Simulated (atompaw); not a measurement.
# A PAW (atompaw) potential for nickel, from input to tests

Task: generate the file, and judge it by its logarithmic derivatives, its ghosts and its cutoff.

The numbers are computed with atompaw 4.2.0.5 (PBE, scalar-relativistic, spin-unpolarised reference atom).

## (1) The design

The settings as typed:

| Property | Result |
| --- | --- |
| element | nickel (Ni, Z = 28) |
| type | PAW |
| frozen core | [Ar] |
| valence charge | 10 |
| reference configuration | 3d8 4s2 4p0 |
| partial waves | 4s (bound): rc 2.75 bohr; 4s channel at 0.05 Ry: rc 2.95 bohr; 4p (bound, empty): rc 2.95 bohr; 4p channel at 0.25 Ry: rc 2.95 bohr; 3d (bound): rc 1.20 bohr; 3d channel at -0.25 Ry: rc 1.20 bohr |
| local potential | bessel scheme, radius 2.85 bohr |
| core correction | smooth core density matched at 2.75 bohr |
| augmentation charge | sinc compensation charge, radius 2.30 bohr; PAW radius 2.95 bohr; waves and projectors: custom rrkj vanderbiltortho |

The nodes and maxima of the atom's own shells, from an earlier all-electron run, set the scale for the radii.

All-electron outer shells of the reference configuration (PBE, scalar-relativistic, ld1.x):

| shell | level (eV) | outermost node (bohr) | outermost maximum (bohr) |
| --- | --- | --- | --- |
| 3s | -111.06 | 0.30 | 0.64 |
| 3p | -71.39 | 0.27 | 0.65 |
| 3d | -8.87 | – | 0.63 |
| 4s | -5.64 | 0.92 | 2.24 |
| 4p | -1.22 | 1.00 | 3.17 |

## (2) Generating the potential

Input file Ni.input:

```
Ni 28
GGA-PBE scalarrelativistic loggrid 1500 logderivrange -3 5 201
4 4 3 0 0 0
4 1 0
3 2 8
0 0 0
c
c
c
v
c
c
v
v
2
2.95 2.30 2.85 2.75
y
0.05
n
y
0.25
n
y
-0.25
n
custom rrkj vanderbiltortho sinc
bessel
2.75
2.95
2.95
2.95
1.20
1.20
PWSCFOUT
UPFDX 0.0125d0 UPFXMIN -7.d0 UPFZMESH 28.d0
END
```

Command:

```console
$ atompaw < Ni.input > Ni.log
```

The output, the file Ni (summary file):

```text
 Completed calculations for Ni (AE)

 Exchange-correlation type: GGA, Perdew-Burke-Ernzerhof

 Radial integration grid is logarithmic 
 r0 =   2.9784097E-04 h =   8.3395472E-03   n =      1500 rmax =   8.0000000E+01

 Scalar relativistic calculation

 AEatom converged in  44 iterations
   nz     =  28.00
   delta  =       6.976683904586E-17

 All Electron Orbital energies:         
  n  l      occupancy      energy
  1  0      2.0000000E+00 -6.0358607E+02
  2  0      2.0000000E+00 -7.2163318E+01
  3  0      2.0000000E+00 -8.1627107E+00
  4  0      2.0000000E+00 -4.1475541E-01
  2  1      6.0000000E+00 -6.2083048E+01
  3  1      6.0000000E+00 -5.2469208E+00
  4  1      0.0000000E+00 -9.0035740E-02
  3  2      8.0000000E+00 -6.5223644E-01

 Total energy
   Total                    :    -3041.07438344092498

 ---
 Completed calculations for Ni (SC)

 Exchange-correlation type: GGA, Perdew-Burke-Ernzerhof

 Radial integration grid is logarithmic 
 r0 =   2.9784097E-04 h =   8.3395472E-03   n =      1500 rmax =   8.0000000E+01

 Scalar relativistic calculation

 SCatom converged in   2 iterations
   nz     =  28.00
   delta  =       7.443114027804E-17

 Valence Electron Orbital energies:         
  n  l      occupancy      energy
   4  0      2.0000000E+00 -4.1475541E-01
   4  1      0.0000000E+00 -9.0035740E-02
   3  2      8.0000000E+00 -6.5223644E-01

 Total energy
   Total                    :    -3041.07438344444563
   Valence                  :     -185.18230023574358

 PAW parameters: 
       lmax =            2
         rc =    2.9677641768608529     
        irc =         1105
   rc_shape =    2.3108003180996577     
    rc_vloc =    2.8703881769783988     
    rc_core =    2.7531483732900908     
   Vloc: truncated form - Vps(r)=A.sin(qr)/r for r<rc
   Projector type: RRKJ pseudization + Vanderbilt ortho.
   Sinc^2 compensation charge shape zeroed at   2.3108E+00

 Number of basis functions     6
 No.   n  nodes  l      Energy         Cp coeff         Occ
  1    4    3    0   -0.4147554E+00  0.4036296E+03  0.2000000E+01
  2  999    4    0    0.5000000E-01  0.1390273E+02  0.0000000E+00
  3    4    2    1   -0.9003574E-01 -0.4995177E+02  0.0000000E+00
  4  999    3    1    0.2500000E+00 -0.5659650E+02  0.0000000E+00
  5    3    0    2   -0.6522364E+00 -0.1194725E+02  0.8000000E+01
  6  999    1    2   -0.2500000E+00 -0.1349398E+02  0.0000000E+00

 Eigenvalues of overlap operator (in the basis of projectors):
    1        4.56299346E-04
    2        4.58537156E-01
    3        1.33043190E+00
    4        7.65755297E+01
    5        1.13237510E+02
    6        6.96426711E+02

 Orbital leakage outside PAW augmentation regions
   orb  is_core?  %out_of_sphere
   1 0    T           0.00
   2 0    T           0.00
   3 0    T           0.00
   4 0    F          37.72
   2 1    T          -0.00
   3 1    T           0.01
   4 1    F          73.56
   3 2    F           1.31

 Summary of PAW energies
   Total valence energy     :   -185.18230177585292
   Smooth energy            :     57.09782542121378
   One center               :   -242.28012719706672
   Smooth kinetic           :     52.54847736682591
   Vloc energy              :     11.04276614694565
   Smooth exch-corr         :     -7.86095841234404
   One-center xc            :   -118.59343661971224
```

It took 4.4 s on 1 thread of AMD EPYC 9R45, shared host.

All-electron and pseudo partial waves u(r) = r·R(r), from the program's wave files:

| r (bohr) | 3d AE | 3d PS | 4s AE | 4s PS |
| --- | --- | --- | --- | --- |
| 0.113 | 0.1226 | 0.0086 | 0.1157 | 0.0630 |
| 0.227 | 0.4387 | 0.0645 | 0.1147 | 0.1259 |
| 0.340 | 0.7212 | 0.1902 | -0.0881 | 0.1868 |
| 0.454 | 0.8978 | 0.3757 | -0.2370 | 0.2462 |
| 0.567 | 0.9728 | 0.5762 | -0.2743 | 0.3024 |
| 0.681 | 0.9769 | 0.7435 | -0.2253 | 0.3559 |
| 0.794 | 0.9392 | 0.8376 | -0.1283 | 0.4053 |
| 0.908 | 0.8796 | 0.8526 | -0.0105 | 0.4509 |
| 1.021 | 0.8118 | 0.8095 | 0.1080 | 0.4918 |
| 1.135 | 0.7418 | 0.7419 | 0.2195 | 0.5285 |
| 1.248 | 0.6746 | 0.6746 | 0.3172 | 0.5601 |
| 1.362 | 0.6110 | 0.6110 | 0.4011 | 0.5873 |
| 1.475 | 0.5528 | 0.5528 | 0.4697 | 0.6096 |
| 1.588 | 0.4999 | 0.4999 | 0.5248 | 0.6273 |
| 1.702 | 0.4514 | 0.4514 | 0.5679 | 0.6407 |
| 1.815 | 0.4081 | 0.4081 | 0.5997 | 0.6499 |
| 1.929 | 0.3687 | 0.3687 | 0.6222 | 0.6553 |
| 2.042 | 0.3336 | 0.3336 | 0.6363 | 0.6570 |
| 2.156 | 0.3017 | 0.3017 | 0.6434 | 0.6554 |
| 2.269 | 0.2733 | 0.2733 | 0.6446 | 0.6509 |
| 2.383 | 0.2474 | 0.2474 | 0.6407 | 0.6435 |
| 2.496 | 0.2242 | 0.2242 | 0.6327 | 0.6336 |
| 2.610 | 0.2031 | 0.2031 | 0.6212 | 0.6214 |
| 2.723 | 0.1843 | 0.1843 | 0.6070 | 0.6070 |
| 2.837 | 0.1670 | 0.1670 | 0.5905 | 0.5905 |
| 2.950 | 0.1515 | 0.1515 | 0.5724 | 0.5724 |

## (3) Does it scatter like the atom?

Taken from the files of the generation run. The phase is arctan(r·u′/u) with u = r·R, unwrapped, with energies in Ry. A pole is an energy at which the radial function vanishes at the test radius. The pseudo phase is shifted by a multiple of π to meet the all-electron one at the reference energy. Levels narrower than the energy grid can be missing from the poles. The last column is the largest difference on the grid between −1 and +1 Ry.

| channel | radius (bohr) | reference (Ry) | poles AE | poles PS | window around the reference with phases within 0.05 rad (Ry) | largest difference near zero (rad) |
| --- | --- | --- | --- | --- | --- | --- |
| s | 2.97 | -0.41 | 0.49 | 0.49 | below 2.3 | 0.000 |
| p | 2.97 | -0.09 | 1.35 | 1.35 | below 3.1 | 0.000 |
| d | 2.97 | -0.65 | -0.61, 2.92 | -0.61, 3.06 | below 4.0 | 0.009 |

Phases (rad) along the scan:

| E (Ry) | d AE | d PS | p AE | p PS |
| --- | --- | --- | --- | --- |
| -3.00 | 1.382 | 1.382 | 1.364 | 1.363 |
| -2.52 | 1.366 | 1.366 | 1.341 | 1.341 |
| -2.04 | 1.344 | 1.344 | 1.311 | 1.310 |
| -1.56 | 1.312 | 1.312 | 1.264 | 1.264 |
| -1.08 | 1.250 | 1.250 | 1.181 | 1.181 |
| -0.60 | -1.607 | -1.608 | 0.989 | 0.989 |
| -0.12 | -1.923 | -1.923 | 0.246 | 0.246 |
| 0.36 | -2.110 | -2.110 | -1.079 | -1.079 |
| 0.84 | -2.637 | -2.629 | -1.432 | -1.432 |
| 1.32 | -3.892 | -3.866 | -1.565 | -1.565 |
| 1.80 | -4.418 | -4.401 | -1.649 | -1.651 |
| 2.28 | -4.595 | -4.580 | -1.727 | -1.732 |
| 2.76 | -4.689 | -4.672 | -1.831 | -1.847 |
| 3.24 | -4.755 | -4.733 | -2.038 | -2.114 |
| 3.72 | -4.819 | -4.785 | -2.750 | -3.256 |
| 4.20 | -4.898 | -4.838 | -4.024 | -4.277 |
| 4.68 | -5.037 | -4.905 | -4.402 | -4.513 |

## (4) Plane-wave convergence, by spherical Bessel functions

A separate test, outside the generator: the pseudo-atom's Hamiltonian at the reference potential is diagonalised in spherical Bessel functions j_l(qr) that vanish at 20 bohr, with q² up to the cutoff.

All-electron valence levels (Ry): 4s -0.4148, 4p -0.0900, 3d -0.6522. The lowest levels of each channel (Ry) by cutoff; the last column sums, over occupied levels, occupation times the distance from the level at 400 Ry. A positive value at high cutoff is not a bound level.

| cutoff (Ry) | s #1 | p #1 | d #1 | f #1 | Σ f·Δε (mRy) |
| --- | --- | --- | --- | --- | --- |
| 8 | -0.4147 | -0.0900 | 0.0618 | 0.1128 | 5712.8 |
| 15 | -0.4147 | -0.0900 | 0.0613 | 0.1128 | 5708.7 |
| 25 | -0.4148 | -0.0900 | 0.0565 | 0.1128 | 5669.8 |
| 40 | -0.4148 | -0.0900 | -0.4413 | 0.1128 | 1687.9 |
| 60 | -0.4148 | -0.0900 | -0.6411 | 0.1128 | 89.3 |
| 80 | -0.4148 | -0.0900 | -0.6511 | 0.1128 | 9.4 |
| 90 | -0.4148 | -0.0900 | -0.6512 | 0.1128 | 8.7 |
| 120 | -0.4148 | -0.0900 | -0.6521 | 0.1128 | 1.5 |
| 140 | -0.4148 | -0.0900 | -0.6522 | 0.1128 | 0.9 |
| 180 | -0.4148 | -0.0900 | -0.6522 | 0.1128 | 0.3 |
| 400 | -0.4148 | -0.0900 | -0.6523 | 0.1128 | 0.0 |

The sum stays within 10 mRy from 80 Ry and within 1 mRy from 140 Ry. The sum leaves out empty levels, which can need more. Ghost test: no level below the all-electron spectrum of its channel (s, p, d, f tested).

## (5) What came out

| quantity | value |
| --- | --- |
| cutoffs for 10 and 1 mRy, occupied levels | 80 Ry and 140 Ry |
| bound ghosts | none found |
| largest phase difference near zero energy, channels read | 0.009 rad |
| lowest eigenvalue of the overlap (Bessel basis) | 0.003 (s) |
| share of valence orbitals outside the PAW sphere | 4s 38 %, 4p 74 %, 3d 1 % |
| UPF file | written |

In words: The overlap operator is nearly singular (0.003). It counts as hard, with 80 Ry needed at the looser tolerance. The slowest occupied level is 3d: taken alone it needs 100 Ry to come within 1 mRy, against 6 Ry or less for 4s. The Bessel-basis test finds no level below the valence levels. Near zero energy the phases of the channels with partial waves agree within 0.009 rad. These are tests on the free atom; a crystal test is still owed.
